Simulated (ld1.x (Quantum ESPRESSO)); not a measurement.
# A PAW potential for europium, from input to tests

Task: generate the file, and judge it by its errors in other configurations, its logarithmic derivatives, its ghosts and its cutoff.

Method: ld1.x (Quantum ESPRESSO) 7.5, PBE, scalar-relativistic.

## Step 1: Starting point

The settings as typed:

- element: europium (Eu, Z = 63)
- type: PAW
- frozen core: [Kr] 4d10
- valence charge: 17
- reference configuration: 4f7 5s2 5p6 5d0 6s2 6p0
- partial waves: 5s (bound): rcut 1.75, rcutus 1.95 bohr; 6s (bound): rcut 1.75, rcutus 1.95 bohr; 5p (bound): rcut 2.15, rcutus 2.45 bohr; 6p (bound, empty): rcut 2.15, rcutus 2.45 bohr; 5d (bound, empty): rcut 2.00, rcutus 2.55 bohr; 5d channel at 0.8 Ry: rcut 2.00, rcutus 2.55 bohr; 4f (bound): rcut 0.90, rcutus 1.15 bohr; 4f channel at 4.4 Ry: rcut 0.90, rcutus 1.15 bohr
- local potential: all-electron potential smoothed inside 0.95 bohr (lloc = -1)
- core correction: Bessel-smoothed model core inside 0.75 bohr
- augmentation charge: BESSEL, radius 0.95 bohr

## Step 2: Generation

Input file Eu.in:

```
 &input
   title='Eu', zed=63., rel=1, dft='PBE', iswitch=3,
   config='[Xe] 4f7 5d0 6s2 6p0',
   nld=4, rlderiv=2.75, eminld=-5.0, emaxld=5.0, deld=0.02
 /
 &inputp
   pseudotype=3, lpaw=.true., tm=.true., lloc=-1, rcloc=0.95,
   nlcc=.true., new_core_ps=.true., rcore=0.75,
   which_augfun='BESSEL', rmatch_augfun=0.95,
   file_pseudopw='Eu.UPF', file_wfcaegen='ae.wfc', file_wfcncgen='nc.wfc', file_beta='beta', file_chi='chi', file_wfcusgen='us.wfc'
 /
8
5S  1  0   2.00   0.00  1.75  1.95  0.0
6S  2  0   2.00   0.00  1.75  1.95  0.0
5P  2  1   6.00   0.00  2.15  2.45  0.0
6P  3  1   0.00   0.00  2.15  2.45  0.0
5D  3  2   0.00   0.00  2.00  2.55  0.0
5D  3  2   0.00   0.80  2.00  2.55  0.0
4F  4  3   7.00   0.00  0.90  1.15  0.0
4F  4  3   0.00   4.40  0.90  1.15  0.0
 &test
   configts(1)='4f7 5s2 5p6 5d0 6s2 6p0'
 /
```

The run is started by

```sh
ld1.x < Eu.in > Eu.out
```

What the program wrote to Eu.out (without the banner and most projector matrices):

```text
     Program LD1 v.7.5
     --------------------------- All-electron run ----------------------------

     Eu
     scalar relativistic calculation

     atomic number is 63.00
     dft =PBE   lsd =0 sic =0 latt =0  beta=0.20 tr2=1.0E-14
     Exchange-correlation= PBE
                           (   1   4   3   4   0   0   0)
     mesh =1261 r(mesh) = 100.16965 a.u. xmin = -7.00 dx = 0.01250
     1 Ry =  13.60569312 eV, c = 137.03599908

     n l     nl                  e(Ry)          e(Ha)          e(eV)
     1 0     1S 1( 2.00)     -3555.2366     -1777.6183    -48371.4578
     2 0     2S 1( 2.00)      -583.8115      -291.9057     -7943.1601
     2 1     2P 1( 6.00)      -520.1192      -260.0596     -7076.5819
     3 0     3S 1( 2.00)      -128.4701       -64.2351     -1747.9252
     3 1     3P 1( 6.00)      -108.6520       -54.3260     -1478.2859
     4 0     4S 1( 2.00)       -25.5039       -12.7520      -346.9986
     4 1     4P 1( 6.00)       -18.9862        -9.4931      -258.3200
     3 2     3D 1(10.00)       -82.1721       -41.0860     -1118.0082
     5 0     5S 1( 2.00)        -3.2828        -1.6414       -44.6643
     5 1     5P 1( 6.00)        -1.7473        -0.8736       -23.7732
     4 2     4D 1(10.00)        -9.9095        -4.9548      -134.8257
     4 3     4F 1( 7.00)        -0.1997        -0.0998        -2.7164
     5 2     5D 1( 0.00)        -0.1144        -0.0572        -1.5568
     6 0     6S 1( 2.00)        -0.2663        -0.1331        -3.6227
     6 1     6P 1( 0.00)        -0.0879        -0.0440        -1.1962

     final scf error:  7.6E-16 reached in  30 iterations

     Etot =  -21688.134433 Ry,  -10844.067217 Ha, -295082.101508 eV

     Ekin =   23237.148930 Ry,   11618.574465 Ha,  316157.517392 eV
     Encl =  -52865.583343 Ry,  -26432.791672 Ha, -719272.903739 eV
     Eh   =    8424.299131 Ry,    4212.149565 Ha,  114618.428746 eV
     Exc  =    -483.999150 Ry,    -241.999575 Ha,   -6585.143907 eV

     normalization and overlap integrals

     s(1S/1S) =  1.000000  <r> =   0.0223  <r2> =    0.0007  r(max) =   0.0142
     s(2S/2S) =  1.000000  <r> =   0.0951  <r2> =    0.0107  r(max) =   0.0806
     s(2P/2P) =  1.000000  <r> =   0.0839  <r2> =    0.0086  r(max) =   0.0652
     s(3S/3S) =  1.000000  <r> =   0.2495  <r2> =    0.0711  r(max) =   0.2275
     s(3P/3P) =  1.000000  <r> =   0.2480  <r2> =    0.0713  r(max) =   0.2247
     s(4S/4S) =  1.000000  <r> =   0.5660  <r2> =    0.3615  r(max) =   0.5256
     s(4P/4P) =  1.000000  <r> =   0.5994  <r2> =    0.4086  r(max) =   0.5526
     s(3D/3D) =  1.000000  <r> =   0.2259  <r2> =    0.0600  r(max) =   0.1839
     s(5S/5S) =  1.000000  <r> =   1.3808  <r2> =    2.1470  r(max) =   1.2298
     s(5P/5P) =  1.000000  <r> =   1.6302  <r2> =    3.0277  r(max) =   1.4111
     s(4D/4D) =  1.000000  <r> =   0.6541  <r2> =    0.4967  r(max) =   0.5737
     s(4F/4F) =  1.000000  <r> =   0.9778  <r2> =    1.3493  r(max) =   0.5956
     s(5D/5D) =  1.000000  <r> =   3.3753  <r2> =   14.4915  r(max) =   2.1584
     s(6S/6S) =  1.000000  <r> =   4.2666  <r2> =   20.7166  r(max) =   3.6034
     s(6P/6P) =  1.000000  <r> =   6.0331  <r2> =   41.9713  r(max) =   4.9252

     ------------------------ End of All-electron run ------------------------

     --------------------- Generating PAW atomic setup --------------------

      Generating local potential from pseudized AE potential:
      Matching radius rcloc =   0.9500

      Local pseudo, rcloc= 0.958 Estimated cut-off energy=    27.02 Ry

      Computing core charge for nlcc:

       r > 0.76 : true rho core
      Core charge pseudized with two Bessel functions
      Integrated core pseudo-charge :  27.18
      Wfc-us  5S rcutus= 1.929  Estimated cut-off energy=    14.25 Ry
      Wfc-us  6S rcutus= 1.929  Estimated cut-off energy=    26.94 Ry
      Wfc-us  5P rcutus= 2.477  Estimated cut-off energy=    13.81 Ry
      Wfc-us  6P rcutus= 2.477  Estimated cut-off energy=    25.15 Ry
      Wfc-us  5D rcutus= 2.539  Estimated cut-off energy=    17.40 Ry
      Wfc-us  5D rcutus= 2.539  Estimated cut-off energy=    21.01 Ry
      Wfc-us  4F rcutus= 1.141  Estimated cut-off energy=   120.65 Ry
      Wfc-us  4F rcutus= 1.141  Estimated cut-off energy=   201.13 Ry

     Required augmentation: BESSEL   radius:    0.950000
     Suggested rho cutoff for augmentation: 168.53 Ry

     Estimated PAW energy = -641.978211 Ryd

     The PAW screened D coefficients
    23.50298     7.69887     0.00000     0.00000     0.00000     0.00000
     0.00000     0.00000
     7.69887     2.54831     0.00000     0.00000     0.00000     0.00000
     0.00000     0.00000
     0.00000     0.00000     2.36113     1.45810     0.00000     0.00000
     0.00000     0.00000
     0.00000     0.00000     1.45810     0.68999     0.00000     0.00000
     0.00000     0.00000
     0.00000     0.00000     0.00000     0.00000     0.23550     0.25585
     0.00000     0.00000
     0.00000     0.00000     0.00000     0.00000     0.25585     0.28624
     0.00000     0.00000
     0.00000     0.00000     0.00000     0.00000     0.00000     0.00000
    -2.00358    -1.28998
     0.00000     0.00000     0.00000     0.00000     0.00000     0.00000
    -1.28998    -3.85198

     The PAW descreened D coefficients (US)
   -11.29345    -3.22910     0.00000     0.00000     0.00000     0.00000
     0.00000     0.00000
    -3.22910    -0.98027     0.00000     0.00000     0.00000     0.00000
     0.00000     0.00000
     0.00000     0.00000     4.27944    -2.86634     0.00000     0.00000
     0.00000     0.00000
     0.00000     0.00000    -2.86634    -2.01977     0.00000     0.00000
     0.00000     0.00000
     0.00000     0.00000     0.00000     0.00000     0.50556     0.75861
     0.00000     0.00000
     0.00000     0.00000     0.00000     0.00000     0.75861     0.99599
     0.00000     0.00000
     0.00000     0.00000     0.00000     0.00000     0.00000     0.00000
    12.85670     4.86866
     0.00000     0.00000     0.00000     0.00000     0.00000     0.00000
     4.86866    -4.16108

     ------------------- End of pseudopotential generation -------------------

     [... the all-electron block is printed once more ...]


     Computing logarithmic derivative in   2.75422
     Computing logarithmic derivative in   2.75422
     Computing the partial wave expansion
     R is outside the sphere for l=    0 j= 0.00
     R is outside the sphere for l=    0 j= 0.00
     R is outside the sphere for l=    1 j= 0.00
     R is outside the sphere for l=    1 j= 0.00
     R is outside the sphere for l=    2 j= 0.00
     R is outside the sphere for l=    2 j= 0.00
     R is outside the sphere for l=    3 j= 0.00
     R is outside the sphere for l=    3 j= 0.00

     ---------------------- Testing the pseudopotential ----------------------

     Eu
     scalar relativistic calculation

     atomic number is 63.00   valence charge is 17.00
     dft = SLA  PW   PBX  PBC   lsd =0 sic =0 latt =0  beta=0.20 tr2=1.0E-14
     mesh =1261 r(mesh) = 100.16965 xmin = -7.00 dx = 0.01250

     n l     nl             e AE (Ry)        e PS (Ry)    De AE-PS (Ry)
     4 3     4F   1( 7.00)       -0.19965       -0.19973        0.00007
     1 0     5S   1( 2.00)       -3.28277       -3.28284        0.00008
     2 1     5P   1( 6.00)       -1.74730       -1.74736        0.00006
     3 2     5D   1( 0.00)       -0.11443       -0.11447        0.00004
     2 0     6S   1( 2.00)       -0.26626       -0.26629        0.00003
     3 1     6P   1( 0.00)       -0.08792       -0.08794        0.00003

     eps = 5.8E-15  iter = 12

     Etot =  -21688.134433 Ry,  -10844.067217 Ha, -295082.101508 eV
     Etotps =  -641.978106 Ry,    -320.989053 Ha,   -8734.557098 eV

     Ekin =     369.544105 Ry,     184.772052 Ha,    5027.903682 eV
     Encl =    -704.757615 Ry,    -352.378807 Ha,   -9588.715833 eV
     Ehrt =     177.234385 Ry,      88.617192 Ha,    2411.396652 eV
     Ecxc =    -483.998980 Ry,    -241.999490 Ha,   -6585.141599 eV
     (Ecc =    -100.702623 Ry,     -50.351312 Ha,   -1370.128990 eV)

     ---------------------- End of pseudopotential test ----------------------
```

Wall time 2.6 s (1 thread, shared host). This counts the later configuration tests of the new file too.

All-electron and pseudo partial waves u(r) = r·R(r), from the program's wave files:

```csv
r (bohr),4f AE,4f PS
0.128,0.1280,0.0031
0.255,0.5248,0.0429
0.382,0.8522,0.1734
0.510,1.0044,0.4025
0.638,1.0209,0.6550
0.765,0.9668,0.8234
0.893,0.8834,0.8574
1.020,0.7939,0.7940
1.148,0.7070,0.7070
1.275,0.6279,0.6279
1.402,0.5568,0.5568
1.530,0.4931,0.4931
1.658,0.4371,0.4371
1.785,0.3883,0.3883
1.912,0.3456,0.3456
2.040,0.3079,0.3079
2.168,0.2749,0.2749
2.295,0.2463,0.2463
2.422,0.2213,0.2213
2.550,0.1991,0.1991
2.678,0.1797,0.1797
2.805,0.1626,0.1626
2.932,0.1476,0.1476
3.060,0.1342,0.1342
3.188,0.1224,0.1224
3.315,0.1119,0.1119
```

(Continued in part 2 of 2.)
